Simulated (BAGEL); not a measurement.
# HF/3-21G (density fitting with qzvpp-jkfit) run of BPNH7 (SMILES [NH3+][BH2-]P)

Aim: the electronic atomisation energy of BPNH7 at HF/3-21G (density fitting with qzvpp-jkfit), from 5 runs. 

The results are computed with BAGEL 1.2.2.

12 further runs of the same task are left out: 12 set aside as unsound or not needed.

### 1 The molecule

BPNH7 has 10 atoms, charge 0, and is taken as a singlet. SMILES: `[NH3+][BH2-]P`. The coordinates come from a GFN2-xTB relaxation. This is one conformer, not always the lowest.

Bond lengths: N1–B2 1.644 Å, B2–P3 1.978 Å, N1–H4 1.015 Å, N1–H5 1.016 Å, N1–H6 1.016 Å, B2–H7 1.186 Å, B2–H8 1.188 Å, P3–H9 1.379 Å, P3–H10 1.387 Å. Some angles: N1–B2–P3 103.7°, N1–B2–H7 107.1°, N1–B2–H8 106.6°, P3–B2–H7 113.7°, P3–B2–H8 110.2°, B2–N1–H4 110.6°, B2–N1–H5 107.9°, B2–N1–H6 108.8°, B2–P3–H9 96.6°, B2–P3–H10 98.2°.

### 2 The energy at HF/3-21G (density fitting with qzvpp-jkfit)

Contents of job.json:

```json
{ "bagel": [

{
  "title": "molecule",
  "basis": "3-21g",
  "df_basis": "qzvpp-jkfit",
  "angstrom": "true",
  "geometry": [
    { "atom": "N", "xyz": [      -1.205340,       0.288570,      -0.473840 ] },
    { "atom": "B", "xyz": [       0.259850,      -0.450100,      -0.378530 ] },
    { "atom": "P", "xyz": [       1.285310,       0.698220,       0.863380 ] },
    { "atom": "H", "xyz": [      -1.805880,      -0.193830,      -1.135170 ] },
    { "atom": "H", "xyz": [      -1.052860,       1.247910,      -0.772380 ] },
    { "atom": "H", "xyz": [      -1.631090,       0.289680,       0.448410 ] },
    { "atom": "H", "xyz": [       0.071350,      -1.547370,       0.031540 ] },
    { "atom": "H", "xyz": [       0.734410,      -0.404510,      -1.466870 ] },
    { "atom": "H", "xyz": [       2.453360,      -0.033660,       0.829700 ] },
    { "atom": "H", "xyz": [       0.890880,       0.105090,       2.053750 ] }
  ]
},

{
  "title": "hf"
},

{
  "title": "print",
  "file": "orbitals.molden",
  "orbitals": "true"
}

]}
```

On the command line:

```sh
$ BAGEL_NUM_THREADS=1 BAGEL job.json > job.out
```

The log of the run:

```text
* using 1 threads per process

  ===============================================================
  ===============================================================

  *** Geometry ***

  { "atom" : "N", "xyz" : [     -2.277762,      0.545318,     -0.895428 ] },
  { "atom" : "B", "xyz" : [      0.491045,     -0.850566,     -0.715318 ] },
  { "atom" : "P", "xyz" : [      2.428884,      1.319445,      1.631552 ] },
  { "atom" : "H", "xyz" : [     -3.412619,     -0.366286,     -2.145160 ] },
  { "atom" : "H", "xyz" : [     -1.989617,      2.358208,     -1.459587 ] },
  { "atom" : "H", "xyz" : [     -3.082313,      0.547416,      0.847372 ] },
  { "atom" : "H", "xyz" : [      0.134832,     -2.924106,      0.059602 ] },
  { "atom" : "H", "xyz" : [      1.387834,     -0.764413,     -2.771983 ] },
  { "atom" : "H", "xyz" : [      4.636178,     -0.063608,      1.567906 ] },
  { "atom" : "H", "xyz" : [      1.683519,      0.198591,      3.881025 ] },

  Number of auxiliary basis functions:      406

  Since a DF basis is specified, we compute 2- and 3-index integrals:
    o Being stored without compression. Storage requirement is 0.007 GB

  Number of basis functions:       45
  Number of electrons      :       34

    * METHOD: MOLECULE                             0.12

  *** RHF ***

  === Nuclear Repulsion ===
   106.3007766183

      * DIIS with orbital gradients will be used.

  === RHF iteration (3-21g) ===
      0       -421.67574472          0.01818350           0.02
      1       -421.73564269          0.00575765           0.02
      2       -421.74141644          0.00199020           0.02
      3       -421.74211478          0.00024973           0.02
      4       -421.74213838          0.00006673           0.02
      5       -421.74214101          0.00001163           0.02
      6       -421.74214108          0.00000278           0.02
      7       -421.74214108          0.00000043           0.02
      8       -421.74214108          0.00000011           0.02
      9       -421.74214108          0.00000004           0.02
     10       -421.74214108          0.00000001           0.02
     11       -421.74214108          0.00000000           0.02
    * SCF iteration converged.

    * Permanent dipole moment:
           (    2.270925,    -0.228936,     0.528985) a.u.

    * METHOD: HF                                   0.32

    * METHOD: PRINT                                0.01

  ===============================================================
```

It took 0.56 s on 1 thread of Arm Neoverse V1, shared host.

### 3 The B atom at the same level

Contents of calc.json:

```json
{ "bagel" : [

{
  "title" : "molecule",
  "basis" : "3-21g",
  "df_basis" : "qzvpp-jkfit",
  "angstrom" : true,
  "geometry" : [
    { "atom" : "B", "xyz" : [    0.000000,    0.000000,    0.000000 ] }
  ]
},
{ "title" : "uhf", "nopen" : 1 },
{ "title" : "print", "file" : "orbitals.molden", "orbitals" : true }

]}
```

Run the same way, it converges to -24.38978 Eh (log not shown).

### 4 The H atom, same level

Contents of input.json:

```json
{ "bagel" : [

{
  "title" : "molecule",
  "basis" : "3-21g",
  "df_basis" : "qzvpp-jkfit",
  "angstrom" : true,
  "geometry" : [
    { "atom" : "H", "xyz" : [       0.000000,       0.000000,       0.000000 ] }
  ]
},

{
  "title" : "uhf",
  "nopen" : 1
},

{
  "title" : "print",
  "file" : "orbitals.molden",
  "orbitals" : true
}

]}
```

Run the same way, it converges to -0.49620 Eh (log not shown).

### 5 The N atom, same level

Contents of job.json:

```json
{ "bagel" : [

{
  "title" : "molecule",
  "basis" : "3-21g",
  "df_basis" : "qzvpp-jkfit",
  "angstrom" : "true",
  "geometry" : [
    { "atom" : "N", "xyz" : [    0.000000,    0.000000,    0.000000 ] }
  ]
},
{
  "title" : "uhf",
  "nopen" : 3
},
{
  "title" : "print",
  "file" : "orbitals.molden",
  "orbitals" : "true"
}

]}
```

Run the same way, it converges to -54.10535 Eh (log not shown).

### 6 The P atom at the same level

Contents of input.json:

```json
{ "bagel" : [

{
  "title" : "molecule",
  "basis" : "3-21g",
  "df_basis" : "qzvpp-jkfit",
  "angstrom" : true,
  "geometry" : [
    { "atom" : "P", "xyz" : [    0.000000,    0.000000,    0.000000 ] }
  ]
},
{
  "title" : "uhf",
  "nopen" : 3
},
{
  "title" : "print",
  "file" : "orbitals.molden",
  "orbitals" : true
}

]}
```

On the command line:

```sh
$ BAGEL_NUM_THREADS=1 BAGEL input.json > input.out
```

The log of the run:

```text
* using 1 threads per process

  ===============================================================
  ===============================================================

  *** Geometry ***

  { "atom" : "P", "xyz" : [      0.000000,      0.000000,      0.000000 ] },

  Number of auxiliary basis functions:      128

  Since a DF basis is specified, we compute 2- and 3-index integrals:
    o Being stored without compression. Storage requirement is 0.000 GB

  Number of basis functions:       13
  Number of electrons      :       15

    * METHOD: MOLECULE                             0.02

  *** Open-shell HF ***

  === Nuclear Repulsion ===
     0.0000000000

      * DIIS with orbital gradients will be used.

  === UHF iteration (3-21g) ===
      0       -338.99251226          0.01175292           0.00
      1       -338.99947778          0.00336850           0.00
      2       -339.00001202          0.00099171           0.00
      3       -339.00009883          0.00014545           0.00
      4       -339.00010303          0.00001594           0.00
      5       -339.00010320          0.00000157           0.00
      6       -339.00010320          0.00000026           0.00
      7       -339.00010320          0.00000002           0.00
      8       -339.00010320          0.00000000           0.00
    * SCF iteration converged.

    * S^2 (UHF) is 3.7501

    * Permanent dipole moment:
           (    0.000000,    -0.000000,     0.000000) a.u.

    * METHOD: UHF                                  0.03

    * METHOD: PRINT                                0.00

  ===============================================================
```

Wall time 0.18 s (1 thread of Arm Neoverse V1, shared host).

### 7 What came out

At HF/3-21G (density fitting with qzvpp-jkfit):

| quantity | value |
| --- | --- |
| molecule: total energy | -421.74214 Eh |
| molecule: dipole moment | 5.96 D |
| molecule: HOMO energy | -8.43 eV |
| molecule: LUMO energy | 4.90 eV |
| molecule: HOMO–LUMO gap | 13.33 eV |
| B atom: total energy | -24.38978 Eh |
| B atom: dipole moment | 0.00 D |
| B atom: ⟨S²⟩ | 0.750 |
| H atom: total energy | -0.49620 Eh |
| H atom: dipole moment | 0.00 D |
| H atom: ⟨S²⟩ | 0.750 |
| N atom: total energy | -54.10535 Eh |
| N atom: dipole moment | 0.00 D |
| N atom: ⟨S²⟩ | 3.752 |
| P atom: total energy | -339.00010 Eh |
| P atom: dipole moment | 0.00 D |
| P atom: ⟨S²⟩ | 3.750 |
| electronic atomisation energy | 21.048 eV |

In words: Taking the molecule apart into free atoms costs 21.05 eV (485 kcal/mol), before zero-point energy and without spin-orbit coupling. Hartree–Fock lacks the correlation of the bonding pairs, which as a rule makes this value much too low; in minimal bases other errors can mask that. The basis has no polarisation functions, which makes bonds too weak.
